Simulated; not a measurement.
This script drives the program's Python interface.

`c2h6mgo2_bde.py`:
```python
import dft as az


def energy_of(molecule, charge=0, unpaired=0):
    calc = (
        molecule.calculation()
        .basis(gaussian="def2-TZVP")
        .functional("r2scan", dispersion="d4")
    )
    if charge:
        calc = calc.charge(charge)
    if unpaired:
        calc = calc.spin("collinear", total=unpaired)
    return calc.run(threads=1, pin="off").report["free_energy_ev"]

def without(molecule, index):
    rest = az.Crystal.molecule()
    for i, site in enumerate(molecule.cartesian_sites):
        if i != index:
            rest = rest.atom(site.symbol, site.position_ang)
    return rest


def main() -> None:
    geometry_ang = [
        ("C", [-0.4394, -0.8576, 2.1653]),
        ("O", [0.404, -1.6913, 1.541]),
        ("Mg", [0.6949, -0.8909, -0.2798]),
        ("O", [1.1171, -0.0802, -2.0757]),
        ("C", [0.259, 1.053, -2.1011]),
        ("H", [-0.7252, -1.1634, 3.172]),
        ("H", [-0.0048, 0.1986, 2.2242]),
        ("H", [-1.3814, -0.7411, 1.5476]),
        ("H", [-0.8029, 0.8004, -1.8911]),
        ("H", [0.3728, 1.577, -3.0356]),
        ("H", [0.5714, 1.7384, -1.2462]),
    ]
    molecule = az.Crystal.molecule()
    for symbol, xyz in geometry_ang:
        molecule = molecule.atom(symbol, xyz)

    whole = energy_of(molecule, 0)
    hydrogen = energy_of(az.Crystal.molecule().atom("H", (0, 0, 0)), 0, 1)
    print(f"E(molecule) = {whole:.5f} eV, E(H) = {hydrogen:.5f} eV")
    for index in [10]:
        radical = energy_of(without(molecule, index), 0, 1)
        print(f"H{index}: homolysis {96.485332 * (radical + hydrogen - whole):.1f} kJ/mol")
        anion = energy_of(without(molecule, index), -1)
        print(f"H{index}: loss of a proton {96.485332 * (anion - whole):.1f} kJ/mol")


if __name__ == "__main__":
    main()
```

It is started by `python c2h6mgo2_bde.py`. Estimate its wall time and peak memory on 1 thread of Arm Neoverse V1, with other jobs on the host.

It took about 52 s, with a peak of 0.37 GiB, for 4 runs of the engine.

Output of `python c2h6mgo2_bde.py`:
```text
E(molecule) = -11708.99002 eV, E(H) = -13.60370 eV
H10: homolysis 388.0 kJ/mol
H10: loss of a proton 1701.6 kJ/mol
```

Total energies depend on the basis set; only differences at equal settings carry meaning. The geometry is a force-field or estimated start, not a minimum of this method, and the basis set is short of its limit. All parts are taken at fixed geometry, without zero-point energy. Anions want diffuse functions, which this basis lacks.
